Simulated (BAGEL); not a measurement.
# HF/3-21G (density fitting with qzvpp-jkfit) run of [CH6NSi2]− (SMILES C1[SiH2][N-][SiH2]1)

What is the vertical ionisation energy of [CH6NSi2]− at HF/3-21G (density fitting with qzvpp-jkfit)? 

The calculation is run with BAGEL 1.2.2.

## 1. The structure to begin with

[CH6NSi2]− has 10 atoms, charge -1, and is taken as a singlet. As SMILES, `C1[SiH2][N-][SiH2]1`. The shape is that of a GFN2-xTB optimisation.

Bond lengths: C1–Si2 1.911 Å, Si2–N3 1.715 Å, C1–Si4 1.911 Å, N3–Si4 1.715 Å, C1–H5 1.091 Å, C1–H6 1.091 Å, Si2–H7 1.494 Å, Si2–H8 1.494 Å, Si4–H9 1.494 Å, Si4–H10 1.494 Å. Some angles: C1–Si2–N3 91.9°, Si2–C1–Si4 82.1°, Si2–N3–Si4 94.0°, C1–Si4–N3 91.9°, C1–Si2–H7 111.9°, C1–Si2–H8 111.7°, N3–Si2–H7 119.0°, N3–Si2–H8 119.0°, Si2–C1–H5 116.4°, Si2–C1–H6 116.2°.

## 2. A single-point energy at HF/3-21G (density fitting with qzvpp-jkfit)

input.json reads:

```json
{ "bagel" : [

{
  "title" : "molecule",
  "basis" : "3-21g",
  "df_basis" : "qzvpp-jkfit",
  "angstrom" : true,
  "geometry" : [
    { "atom" : "C", "xyz" : [   -0.814180,    0.521550,   -0.070430 ] },
    { "atom" : "Si", "xyz" : [   -0.278590,   -1.310990,    0.002600 ] },
    { "atom" : "N", "xyz" : [    1.377070,   -0.882450,    0.129230 ] },
    { "atom" : "Si", "xyz" : [    1.070260,    0.803760,    0.068490 ] },
    { "atom" : "H", "xyz" : [   -1.286880,    0.851770,   -0.996300 ] },
    { "atom" : "H", "xyz" : [   -1.418460,    0.880900,    0.763610 ] },
    { "atom" : "H", "xyz" : [   -0.927480,   -2.036330,    1.135660 ] },
    { "atom" : "H", "xyz" : [   -0.740510,   -2.070450,   -1.198320 ] },
    { "atom" : "H", "xyz" : [    1.421510,    1.647480,    1.249930 ] },
    { "atom" : "H", "xyz" : [    1.597250,    1.594770,   -1.084460 ] }
  ]
},
{
  "title" : "hf",
  "charge" : -1
},
{
  "title" : "print",
  "file" : "orbitals.molden",
  "orbitals" : true
}

]}
```

The run is started by

```console
$ BAGEL_NUM_THREADS=1 BAGEL input.json > input.out
```

Output:

```text
* using 1 threads per process

  ===============================================================
  ===============================================================

  *** Geometry ***

  { "atom" : "C", "xyz" : [     -1.538577,      0.985587,     -0.133093 ] },
  { "atom" : "Si", "xyz" : [     -0.526459,     -2.477412,      0.004913 ] },
  { "atom" : "N", "xyz" : [      2.602285,     -1.667589,      0.244209 ] },
  { "atom" : "Si", "xyz" : [      2.022498,      1.518886,      0.129427 ] },
  { "atom" : "H", "xyz" : [     -2.431851,      1.609612,     -1.882734 ] },
  { "atom" : "H", "xyz" : [     -2.680501,      1.664660,      1.443014 ] },
  { "atom" : "H", "xyz" : [     -1.752683,     -3.848106,      2.146086 ] },
  { "atom" : "H", "xyz" : [     -1.399361,     -3.912583,     -2.264497 ] },
  { "atom" : "H", "xyz" : [      2.686265,      3.113286,      2.362025 ] },
  { "atom" : "H", "xyz" : [      3.018365,      3.013679,     -2.049332 ] },

  Number of auxiliary basis functions:      516

  Since a DF basis is specified, we compute 2- and 3-index integrals:
    o Being stored without compression. Storage requirement is 0.013 GB

  Number of basis functions:       56
  Number of electrons      :       47

    * METHOD: MOLECULE                             0.21

  *** RHF ***

  === Nuclear Repulsion ===
   216.6938094988

      * DIIS with orbital gradients will be used.

  === RHF iteration (3-21g) ===
      0       -669.78835364          0.02880489           0.05
      1       -669.89663222          0.02244983           0.04
      2       -670.03751322          0.00231954           0.04
      3       -670.03940818          0.00090617           0.04
      4       -670.03970049          0.00011391           0.04
      5       -670.03971671          0.00003091           0.04
      6       -670.03971803          0.00000774           0.04
      7       -670.03971808          0.00000219           0.04
      8       -670.03971809          0.00000116           0.04
      9       -670.03971809          0.00000030           0.04
     10       -670.03971809          0.00000008           0.04
     11       -670.03971809          0.00000004           0.04
     12       -670.03971809          0.00000001           0.04
    * SCF iteration converged.

    * Permanent dipole moment:
           (    1.178010,    -0.754230,     0.105508) a.u.

    * METHOD: HF                                   0.68

    * METHOD: PRINT                                0.01

  ===============================================================
```

Run time: 1 s. Hardware: 1 thread of Arm Neoverse V1, shared host; peak memory 0.094 GiB.

## 3. Doublet neutral CH6NSi2, same level

Changes to input.json since step 2:

```diff
@@ -21,4 +21,4 @@
 {
-  "title" : "hf",
-  "charge" : -1
+  "title" : "uhf",
+  "nopen" : 1
 },
```

The run is started by

```console
$ BAGEL_NUM_THREADS=1 BAGEL input.json > input.out
```

Output:

```text
* using 1 threads per process

  ===============================================================
  ===============================================================

  *** Geometry ***

  { "atom" : "C", "xyz" : [     -1.538577,      0.985587,     -0.133093 ] },
  { "atom" : "Si", "xyz" : [     -0.526459,     -2.477412,      0.004913 ] },
  { "atom" : "N", "xyz" : [      2.602285,     -1.667589,      0.244209 ] },
  { "atom" : "Si", "xyz" : [      2.022498,      1.518886,      0.129427 ] },
  { "atom" : "H", "xyz" : [     -2.431851,      1.609612,     -1.882734 ] },
  { "atom" : "H", "xyz" : [     -2.680501,      1.664660,      1.443014 ] },
  { "atom" : "H", "xyz" : [     -1.752683,     -3.848106,      2.146086 ] },
  { "atom" : "H", "xyz" : [     -1.399361,     -3.912583,     -2.264497 ] },
  { "atom" : "H", "xyz" : [      2.686265,      3.113286,      2.362025 ] },
  { "atom" : "H", "xyz" : [      3.018365,      3.013679,     -2.049332 ] },

  Number of auxiliary basis functions:      516

  Since a DF basis is specified, we compute 2- and 3-index integrals:
    o Being stored without compression. Storage requirement is 0.013 GB

  Number of basis functions:       56
  Number of electrons      :       47

    * METHOD: MOLECULE                             0.22

  *** Open-shell HF ***

  === Nuclear Repulsion ===
   216.6938094988

      * DIIS with orbital gradients will be used.

  === UHF iteration (3-21g) ===
      0       -669.77376379          0.04807894           0.09
      1       -669.92605904          0.03127527           0.09
      2       -669.98786766          0.01850880           0.09
      3       -670.01312443          0.00241863           0.08
      4       -670.01543909          0.00090515           0.09
      5       -670.01568122          0.00023125           0.08
      6       -670.01575761          0.00006341           0.09
      7       -670.01578402          0.00002131           0.08
      8       -670.01579149          0.00001043           0.09
      9       -670.01579349          0.00000810           0.09
     10       -670.01579392          0.00000715           0.08
     11       -670.01579406          0.00000660           0.08
     12       -670.01579411          0.00000645           0.09
     13       -670.01579417          0.00000630           0.08
     14       -670.01579452          0.00000531           0.08
     15       -670.01579480          0.00000407           0.08
     16       -670.01579510          0.00000268           0.09
     17       -670.01579523          0.00000122           0.09
     18       -670.01579525          0.00000060           0.09
     19       -670.01579525          0.00000032           0.09
     20       -670.01579525          0.00000015           0.09
     21       -670.01579525          0.00000010           0.10
     22       -670.01579525          0.00000008           0.09
     23       -670.01579525          0.00000006           0.09
     24       -670.01579525          0.00000002           0.09
     25       -670.01579525          0.00000001           0.09
     26       -670.01579525          0.00000001           0.09
    * SCF iteration converged.

    * S^2 (UHF) is 0.7596

    * Permanent dipole moment:
           (    0.499078,    -0.319836,     0.056015) a.u.

    * METHOD: UHF                                  2.46

    * METHOD: PRINT                                0.01

  ===============================================================
```

Run time: 2.8 s. Hardware: 1 thread of Arm Neoverse V1, shared host; peak memory 0.094 GiB.

## 4. Summary of results

At HF/3-21G (density fitting with qzvpp-jkfit):

| quantity | value |
| --- | --- |
| singlet [CH6NSi2]−: total energy | -670.03972 Eh |
| singlet [CH6NSi2]−: HOMO energy | -2.80 eV |
| singlet [CH6NSi2]−: LUMO energy | 9.00 eV |
| singlet [CH6NSi2]−: HOMO–LUMO gap (to an unbound level, set by the basis) | 11.79 eV |
| doublet neutral CH6NSi2: total energy | -670.01580 Eh |
| doublet neutral CH6NSi2: dipole moment | 1.51 D |
| doublet neutral CH6NSi2: ⟨S²⟩ | 0.760 |
| vertical detachment energy (to the doublet neutral) | 0.651 eV |

What this shows: The vertical ionisation energy comes to 0.65 eV (62.8 kJ/mol). −ε(HOMO) before ionisation, 2.80 eV, is 2.15 eV above this ionisation energy.
